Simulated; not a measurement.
# Ge: from a guess to a relaxed structure, part 2 of 2

The task: take a trial cell of Ge to zero force and stress.

DFT PBE, scalar-relativistic, plane waves, PAW.

### Step 4. Relaxation on the finer mesh

The end of the coarse run is made exact in the group found at a tolerance of 0.06 Å and reduced to its primitive cell.

The input, input.yaml:

```yaml
crystal:
  lattice:
    - [5.3603949179, 0.0, 0.0]
    - [-2.6801974589, 4.6422381732, 0.0]
    - [0.0, 0.0, 2.7068029884]
  atoms:
    - { symbol: Ge, position: [0.5, 0.5, 0.0] }
    - { symbol: Ge, position: [0.5, 0.0, 0.0] }
    - { symbol: Ge, position: [0.0, 0.5, 0.0] }
basis:
  ecutwfc: 420
kpoints:
  mp_grid: { grid: [12, 12, 18] }
hamiltonian:
  xc: pbe
scf:
  occupations: { method: gaussian, width: 0.1 }
output:
  forces: true
  stress: true
  eigenvalues: true
  write_density: true
  write_potential: true
  elf: true
  volumetric_format: npy
relax:
  adjacent_minimum: "off"
  f_tol: 0.01
  max_steps: 80
  cell: { stress_tol: 0.05 }
```

On the command line:

```sh
$ dft run input.yaml --threads 1 --pin off --max-ram 2560MiB --backend cpu --events-out ev --progress --plain --runs-dir out
```

The program printed:

```text
Warning: RAYON_NUM_THREADS=1 ignored (pool sized by the plan → 1); use --threads N
Engine: dft, aarch64-unknown-linux-gnu
Pseudopotentials: kind: paw
Pseudopotential: Ge, paw, valence charge 14, recommended cutoff 420 eV (normal), Ge.paw
Functional definition: PBE
  parameter kappa = 0.804
  parameter beta = 0.06672455060314922
  exchange = pbe_x(kappa = kappa, mu = beta*pi^2/3)
  correlation = pbe_c(beta = beta)
Crystal: 3 atoms, lattice volume = 67.357 Å³
Basis set: ecut = 420 eV, 1323 PW (Γ), exchange–correlation on 72×72×40 points (8 copies of the dense FFT grid, shifted against one another)
Bands: 26, of which v1, the nominal top of the filled ones, is band 21 counted from 1 (20 counted from 0)
Symmetry: 24 space group operations
Space group: P6/mmm (ITA 191), of the structure as read, at distance tolerance 4.1e-5 Å
k-points: 190 of 2592
Non-local potential: Ge, projectors of the file, l = 0: 2, l = 1: 2, l = 2: 3, l = 3: 1
PAW form: soft (Blöchl's): semilocal exchange-correlation on the pseudo side does not see the compensation charge
PAW one-centre angular grid: Ge, 590 points (default); XC on 64 Gauss nodes
Initial density: superposition of atomic densities (neutral atoms: chi_scale 0, normalization atom), corrected by the library's trained network
Initial wavefunctions: pseudopotential atomic-orbital guess
Functional: x = pbe(κ = 0.804, μ = 0.2195149727645171), c = pbe(β = 0.06672455060314922)
SCF iter   1: F=—  HF=-12883.852458 eV  |F-HF|=—  |Δ(HF+E_count)|=         —  Δρ=1.71e-3  dr2=4.02e-3  ethr=1.77e-3  ⟨swp⟩=5.5  Hψ=19900  notcnv=0
preconditioner: auto → LDOS  [metal: Δε(μ)=0.015 eV  Ē_g=22.689 eV  σ=0.100 eV  W_gap=0.08  n_scr=14 (ndim 8)  ℏωp=29.3 eV  f_vac=0.099  D(μ)=1.31/eV (n_scr^D=6)  β→1.0]
SCF iter   2: F=—  HF=-12883.850397 eV  |F-HF|=—  |Δ(HF+E_count)|=   2.06e-3  Δρ=8.44e-4  dr2=3.63e-4  ethr=9.58e-6  ⟨swp⟩=3.0  Hψ=10581  notcnv=0  defer=5
SCF iter   3: F=—  HF=-12883.850363 eV  |F-HF|=—  |Δ(HF+E_count)|=   3.42e-5  Δρ=2.42e-4  dr2=2.37e-5  ethr=8.64e-7  ⟨swp⟩=2.0  Hψ=8817  notcnv=0  defer=5
SCF iter   4: F=—  HF=-12883.850243 eV  |F-HF|=—  |Δ(HF+E_count)|=   1.19e-4  Δρ=7.43e-5  dr2=4.84e-6  ethr=5.64e-8  ⟨swp⟩=2.0  Hψ=8816  notcnv=0  defer=5
SCF iter   5: F=—  HF=-12883.850245 eV  |F-HF|=—  |Δ(HF+E_count)|=   1.35e-6  Δρ=1.38e-5  dr2=2.31e-7  ethr=1.15e-8  ⟨swp⟩=2.0  Hψ=8638  notcnv=0  defer=5
SCF iter   6: F=-12883.850245 eV  HF=-12883.850245 eV  |F-HF|=1.22e-9  |Δ(HF+E_count)|=   1.03e-7  Δρ=2.06e-6  dr2=5.73e-9  ethr=2.38e-10  ⟨swp⟩=10.6  Hψ=31227  notcnv=0
SCF 1 converged in 6 iterations: F = -12883.850245 eV  dr2 = 5.73e-9
relax step   1: F+E_penalty+E_count = -12883.85024495 eV  Δ(F+E_penalty+E_count) = +0.000e0 eV  max|allowed force component| = 2.524e-29 eV/Å  Δτ_max = 0.0000 Å  P = +0.639 GPa  Ω = 67.357 Å³  (6 SCF iters, dr2 threshold 1.00e-7 eV, accepted)
Crystal: 3 atoms, lattice volume = 68.062 Å³
Basis set: ecut = 420 eV, 1347 PW (Γ), exchange–correlation on 72×72×40 points (8 copies of the dense FFT grid, shifted against one another)
Initial density: handed on by an earlier stage of this run
Initial wavefunctions: those handed on with the density
iter 1 solved again at ethr=3.06e-6 eV; its pass at ethr=3.10e-3 eV (dr2=1.28e-3 eV) is discarded
SCF iter   1: F=—  HF=-12883.865537 eV  |F-HF|=—  |Δ(HF+E_count)|=         —  Δρ=1.24e-3  dr2=1.30e-3  ethr=3.06e-6  ⟨swp⟩=2.9  Hψ=29073  notcnv=0
preconditioner: auto → LDOS  [metal: Δε(μ)=0.011 eV  Ē_g=22.668 eV  σ=0.100 eV  W_gap=0.06  n_scr=14 (ndim 8)  ℏωp=29.2 eV  f_vac=0.099  D(μ)=1.26/eV (n_scr^D=6)  β→1.0]
SCF iter   2: F=—  HF=-12883.865144 eV  |F-HF|=—  |Δ(HF+E_count)|=   3.93e-4  Δρ=3.45e-4  dr2=4.55e-5  ethr=3.06e-6  ⟨swp⟩=2.0  Hψ=6097  notcnv=0
SCF iter   3: F=—  HF=-12883.865071 eV  |F-HF|=—  |Δ(HF+E_count)|=   7.28e-5  Δρ=5.36e-5  dr2=1.27e-6  ethr=1.08e-7  ⟨swp⟩=2.2  Hψ=6838  notcnv=0
SCF iter   4: F=—  HF=-12883.865073 eV  |F-HF|=—  |Δ(HF+E_count)|=   1.95e-6  Δρ=3.48e-5  dr2=4.77e-7  ethr=7.14e-10  ⟨swp⟩=10.5  Hψ=42298  notcnv=0
SCF iter   5: F=-12883.865072 eV  HF=-12883.865072 eV  |F-HF|=5.70e-9  |Δ(HF+E_count)|=   7.29e-7  Δρ=3.66e-6  dr2=1.07e-8  ethr=7.14e-10  ⟨swp⟩=9.2  Hψ=36319  notcnv=0
SCF 2 converged in 5 iterations: F = -12883.865072 eV  dr2 = 1.07e-8
  Residual-converged pass: ⟨swp⟩=1.0  Hψ=5702  notcnv=0  max |occ|·‖R‖ = 7.1e-9 eV (tolerance 1.0e-8 eV)  dr2=1.07e-8  dr2_onsite=1.39e-9  max |Δocc| = 1.8e-10
relax step   2: F+E_penalty+E_count = -12883.86507248 eV  Δ(F+E_penalty+E_count) = -1.483e-2 eV  max|allowed force component| = 3.085e-29 eV/Å  Δτ_max = 0.0000 Å  P = +0.156 GPa  Ω = 68.062 Å³  energy of the carried Pulay correction = -1.075e-4 eV  (5 SCF iters, dr2 threshold 3.00e-7 eV, accepted)
Crystal: 3 atoms, lattice volume = 68.281 Å³
iter 1 solved again at ethr=2.87e-8 eV; its pass at ethr=3.10e-3 eV (dr2=1.20e-5 eV) is discarded
SCF iter   1: F=—  HF=-12883.865376 eV  |F-HF|=—  |Δ(HF+E_count)|=         —  Δρ=1.32e-4  dr2=1.55e-5  ethr=2.87e-8  ⟨swp⟩=3.2  Hψ=25884  notcnv=0
preconditioner: auto → LDOS  [metal: Δε(μ)=0.015 eV  Ē_g=22.655 eV  σ=0.100 eV  W_gap=0.09  n_scr=14 (ndim 8)  ℏωp=29.1 eV  f_vac=0.099  D(μ)=1.25/eV (n_scr^D=6)  β→1.0]
SCF iter   2: F=—  HF=-12883.865272 eV  |F-HF|=—  |Δ(HF+E_count)|=   1.04e-4  Δρ=3.71e-5  dr2=7.78e-7  ethr=2.87e-8  ⟨swp⟩=2.0  Hψ=6097  notcnv=0
SCF iter   3: F=-12883.865272 eV  HF=-12883.865272 eV  |F-HF|=5.66e-8  |Δ(HF+E_count)|=   1.67e-7  Δρ=8.46e-6  dr2=5.57e-8  ethr=4.28e-10  ⟨swp⟩=9.6  Hψ=35016  notcnv=0
SCF 3 converged in 3 iterations: F = -12883.865272 eV  dr2 = 5.57e-8
relax step   3: F+E_penalty+E_count = -12883.86527167 eV  Δ(F+E_penalty+E_count) = -1.992e-4 eV  max|allowed force component| = 2.384e-29 eV/Å  Δτ_max = 0.0000 Å  P = -0.002 GPa  Ω = 68.281 Å³  energy of the carried Pulay correction = -1.410e-4 eV  (3 SCF iters, dr2 threshold 1.80e-7 eV, accepted)
Basis set: ecut = 420 eV, 1347 PW (Γ), exchange–correlation on 80×80×36 points (8 copies of the dense FFT grid, shifted against one another)
Initial wavefunctions: pseudopotential atomic-orbital guess (no wavefunctions were taken with the density)
iter 1 solved again at ethr=9.97e-8 eV; its pass at ethr=3.10e-3 eV (dr2=4.19e-5 eV) is discarded
SCF iter   1: F=—  HF=-12883.853936 eV  |F-HF|=—  |Δ(HF+E_count)|=         —  Δρ=9.68e-4  dr2=1.92e-5  ethr=9.97e-8  ⟨swp⟩=2.8  Hψ=30528  notcnv=0
preconditioner: auto → LDOS  [metal: Δε(μ)=0.015 eV  Ē_g=22.656 eV  σ=0.100 eV  W_gap=0.08  n_scr=14 (ndim 8)  ℏωp=29.1 eV  f_vac=0.101  D(μ)=1.25/eV (n_scr^D=6)  β→1.0]
SCF iter   2: F=—  HF=-12883.865420 eV  |F-HF|=—  |Δ(HF+E_count)|=   1.15e-2  Δρ=5.36e-5  dr2=7.21e-6  ethr=4.58e-8  ⟨swp⟩=2.6  Hψ=6251  notcnv=0
SCF iter   3: F=—  HF=-12883.865404 eV  |F-HF|=—  |Δ(HF+E_count)|=   1.57e-5  Δρ=3.20e-5  dr2=5.76e-7  ethr=1.72e-8  ⟨swp⟩=2.0  Hψ=6026  notcnv=0
SCF iter   4: F=—  HF=-12883.865418 eV  |F-HF|=—  |Δ(HF+E_count)|=   1.36e-5  Δρ=1.26e-5  dr2=9.31e-8  ethr=1.37e-9  ⟨swp⟩=2.0  Hψ=8922  notcnv=0
SCF iter   5: F=—  HF=-12883.865418 eV  |F-HF|=—  |Δ(HF+E_count)|=   5.50e-8  Δρ=3.43e-6  dr2=5.23e-9  ethr=2.22e-10  ⟨swp⟩=2.0  Hψ=8948  notcnv=0
SCF iter   6: F=—  HF=-12883.865418 eV  |F-HF|=—  |Δ(HF+E_count)|=   2.24e-8  Δρ=4.36e-7  dr2=1.18e-10  ethr=1.24e-11  ⟨swp⟩=2.0  Hψ=8935  notcnv=0
SCF iter   7: F=-12883.865418 eV  HF=-12883.865418 eV  |F-HF|=1.82e-11  |Δ(HF+E_count)|=  3.00e-10  Δρ=3.47e-8  dr2=5.19e-13  ethr=1.00e-12  ⟨swp⟩=6.1  Hψ=22529  notcnv=0
SCF 4 converged in 7 iterations: F = -12883.865418 eV  dr2 = 5.19e-13
relax step   4: F+E_penalty+E_count = -12883.86541781 eV  Δ(F+E_penalty+E_count) = -1.461e-4 eV  max|allowed force component| = 1.402e-29 eV/Å  Δτ_max = 0.0000 Å  P = -0.001 GPa  Ω = 68.281 Å³  stress off target by 3.20e-2 GPa  SCF on the basis re-selected at this cell (its energy is not comparable with the rows above)  (7 SCF iters)
basis re-selected at this cell: Δ(F+E_penalty+E_count) = -1.461e-4 eV, ΔP = +0.001 GPa vs the last step (what re-selecting the basis moved, of the pressure what is left beyond the Pulay correction that the steps carried, after the strain that the cell walked since its last selection, with what the two solves' SCF thresholds leave and, on support functions, any second-order correction that the steps lacked; it is no measure of the basis error at this ecutwfc). The dense FFT grid was sized anew with the basis: this SCF ran on 40×40×18 points, the steps before it on 36×36×20, so part of this shift can come from that change (see relax.cell in the input reference). This SCF's stress stands 3.20e-2 GPa from its target on what of the cell is left free (relax.cell.stress_tol is 5.00e-2 GPa) and its largest allowed force component is 1.40e-29 eV/Å (relax.f_tol is 1.00e-2 eV/Å): within both
SCF converged after 7 iterations
Free energy (F): -12883.865418 eV
Harris-Foulkes:  -12883.865418 eV  (|F-HF|=1.82e-11)
Internal energy: -12883.859191 eV  (E = F + TS)
E sigma→0 (E₀):  -12883.862304 eV
Entropy (-TS):   -0.006227 eV (-2.076 meV/atom)
Fermi energy:    8.126478 eV
--- Per-component energies (eV) ---
  E_band       = -453.724816
  E_kinetic    = 330.898955
  E_local      = -7502.066177  (includes V_loc(G=0)·N_el)
  E_nonlocal   = 1249.129261
  E_hartree    = 3293.690336
  E_xc         = -225.842855
  E_vxc        = -192.456365  (∫ρ·V_xc dr)
  E_paw        = -6053.015598  (= ΣΔE_a)
  E_vpaw       = -926.612063  (= ΣTr[D̂ρ^β])
  E_aug_tail   = 0.000917  (compensation charges beyond the density's cutoff)
  E_ewald      = -3976.654030
  E_smearing   = -0.006227  (= −TS)
  E_closure    = 0.000000  (closes the sum)
  Σ components = -12883.865418   (vs F -12883.865418, Δ=0.00e0)
--- Forces (eV/Å), atoms counted from 1 ---
  atom   1  Ge     0.00000000    -0.00000000     0.00000000
  atom   2  Ge     0.00000000     0.00000000     0.00000000
  atom   3  Ge     0.00000000     0.00000000     0.00000000
  max |Σ_I F_I| component: 1.89e-29 eV/Å
--- Stress (GPa, compression-positive) ---
        0.013808       0.000000      -0.000000
        0.000000       0.013808      -0.000000
       -0.000000      -0.000000      -0.031964
  P = ⅓ Tr σ = -0.0014 GPa (-0.014 kbar)
--- Band table (eV; the first three rows and the last of 190) ---
  k-point 0: bands = ["-16.5333", "-16.4798", "-16.4798", "-16.4181", "-16.3805", "-16.3805", "-16.3293", "-16.2961", "-16.2961", "-16.2811", "-16.2811", "-16.2562", "-16.2474", "-16.2474", "-16.2122", "-4.3707", "0.7294", "0.7294", "2.3170", "5.0535", "5.0535", "10.9036", "14.4704", "15.4319", "15.9018", "15.9018"]
  k-point 1: bands = ["-16.5286", "-16.4764", "-16.4764", "-16.4158", "-16.3766", "-16.3766", "-16.3326", "-16.2989", "-16.2989", "-16.2805", "-16.2805", "-16.2584", "-16.2495", "-16.2495", "-16.2121", "-4.3084", "0.7908", "0.7908", "2.3772", "5.1150", "5.1150", "10.9656", "14.4333", "14.5315", "15.9623", "15.9623"]
  k-point 2: bands = ["-16.5158", "-16.4679", "-16.4679", "-16.4084", "-16.3644", "-16.3644", "-16.3423", "-16.3072", "-16.3072", "-16.2787", "-16.2787", "-16.2649", "-16.2557", "-16.2557", "-16.2117", "-4.1215", "0.9750", "0.9750", "2.5561", "5.2982", "5.2982", "11.1512", "12.6453", "14.7126", "16.1415", "16.1415"]
  k-point 189: bands = ["-16.4062", "-16.3918", "-16.3918", "-16.3755", "-16.3695", "-16.3695", "-16.3476", "-16.3476", "-16.3331", "-16.3124", "-16.3124", "-16.2873", "-16.2233", "-16.2233", "-16.1872", "1.0628", "1.0628", "4.0007", "4.2770", "4.2770", "6.4606", "9.3955", "9.3955", "10.7805", "13.8748", "14.7884"]
--- Relaxed structure (3 steps of the walk, 3 accepted, 1 SCFs on fresh bases) ---
  F+E_penalty+E_count = -12883.86541781 eV   max|allowed force component| = 1.402e-29 eV/Å   (the final SCF, on the basis selected at the relaxed cell)
  cell:  # Å, volume = 68.2807 Å³
    - [5.432098811978007, -2.9253718419422424e-11, 8.457767326337716e-34]
    - [-2.7160494059636693, 4.70433556705485, 1.6590115522866009e-35]
    - [5.125035052427287e-34, 2.5625175262136436e-34, 2.6719738730802542]
  atoms:
    - { symbol: Ge, position: [0.5, 0.5000000000000001, 1.2525510273522386e-34] }
    - { symbol: Ge, position: [0.5, 4.0389678347315804e-28, -2.0891088028264874e-34] }
    - { symbol: Ge, position: [2.7755575615628914e-17, 0.5, 8.365577754742491e-35] }
```

It took 2.5 min on 1 thread of Arm Neoverse N1, shared host; peak memory 0.55 GiB.

Step by step:

```
step  E - E(step 1) (eV/cell)  largest force component (eV/Å)  pressure (GPa)  volume (Å³)
   1                   0.0000                          0.0000            0.64        67.36
   2                  -0.0148                          0.0000            0.16        68.06
   3                  -0.0150                          0.0000            0.00        68.28
   4                  -0.0152                          0.0000            0.00        68.28
```

Step 1 is the start. Step 4 repeats the geometry before it on a plane-wave basis chosen anew for that cell, so its energy need not be comparable with the rows above.

|  | before | after | change |
| --- | --- | --- | --- |
| a (Å) | 5.360 | 5.432 | +1.3 % |
| b (Å) | 5.360 | 5.432 | +1.3 % |
| c (Å) | 2.707 | 2.672 | -1.3 % |
| volume (Å³/atom) | 22.45 | 22.76 | +1.4 % |
| shortest distance (Å) | 2.680 | 2.672 | -0.3 % |
| space group (0.01 Å) | P6/mmm | P6/mmm | same |

The run keeps the 24 symmetry operations of the start, so it could not have lowered the symmetry.

Density in a lattice plane of the grid's cell (edges 5.43 and 5.43 Å, at 0.000 of the third edge), which holds Ge.

Ten even steps from '0' (-0.01 e/Å³) to '9' (56.50 e/Å³):
```
000000000014410000000000
000000000001000000000000
000000000000000000000000
000000000000000000000000
000000000000000000000000
000000000000000000000000
000000000000000000000000
010000000000010000000000
441000000001441000000001
951000000015951000000015
410000000014410000000014
000000000001000000000001
000000000000000000000000
000000000000000000000000
000000000000000000000000
000000000000000000000000
000000000000000000000000
000000000000010000000000
000000000001441000000000
000000000015951000000000
```
Columns run along the first of these edges and rows up along the second, over one cell in 24 and 20 even steps from the bottom left corner. Atoms in the plane (fractional): Ge at (0.50, 0.50), Ge at (0.50, 0.00), Ge at (1.00, 0.50).

ELF in the same plane.

Values, 12 rows by 12 columns:
```
0.04 0.12 0.34 0.51 0.38 0.11 0.10 0.37 0.50 0.34 0.12 0.04
0.19 0.34 0.48 0.54 0.42 0.37 0.42 0.53 0.49 0.34 0.19 0.12
0.50 0.51 0.54 0.55 0.45 0.45 0.55 0.54 0.51 0.50 0.34 0.34
0.41 0.38 0.42 0.45 0.38 0.44 0.42 0.38 0.42 0.51 0.49 0.50
0.10 0.11 0.37 0.45 0.44 0.36 0.10 0.11 0.38 0.54 0.53 0.37
0.32 0.10 0.42 0.55 0.42 0.10 0.32 0.10 0.42 0.55 0.42 0.10
0.10 0.37 0.53 0.54 0.38 0.11 0.10 0.36 0.44 0.45 0.37 0.11
0.41 0.50 0.49 0.51 0.42 0.38 0.42 0.44 0.38 0.45 0.42 0.38
0.50 0.34 0.34 0.50 0.51 0.54 0.55 0.45 0.45 0.55 0.54 0.51
0.19 0.12 0.19 0.34 0.49 0.53 0.42 0.37 0.42 0.54 0.48 0.34
0.04 0.04 0.12 0.34 0.50 0.37 0.10 0.11 0.38 0.51 0.34 0.12
0.02 0.04 0.19 0.50 0.41 0.10 0.32 0.10 0.41 0.50 0.19 0.04
```
Columns run along the first of these edges and rows up along the second, over one cell in 12 and 12 even steps from the bottom left corner. Atoms in the plane (fractional): Ge at (0.50, 0.50), Ge at (0.50, 0.00), Ge at (1.00, 0.50).

Both are smooth fields of the valence electrons: close to the nuclei they are not physical.

Maxima of ELF outside the ion cores: 0.62 on the Ge–Ge line, 1.3 Å from Ge; 0.51 beside Ge, off the lines to its neighbours, 1.3 Å from Ge.

### Step 5. Outcome

The summary covers parts 1 to 2. Changes of volume or cell count from the first structure of part 1.

| quantity | value |
| --- | --- |
| symmetry at the end (tolerance 0.05 Å) | space group P6/mmm (No. 191) |
| conventional cell | a = 5.432 Å, b = 5.432 Å, c = 2.672 Å, α = 90.00°, β = 90.00°, γ = 120.00° |
| volume | 22.76 Å³/atom |
| energy over the standard state | +0.36 eV/atom |
| gap on the mesh | none (metal) |

**Reading.** The symmetry goes from space group P-6m2 (No. 187) to space group P6/mmm (No. 191), and the volume per atom grows by 9.4 % from the first guess. It lies above the element's standard state, so it is metastable at best. No finished test with a distortion of lower symmetry is shown, so the end may be a saddle point.
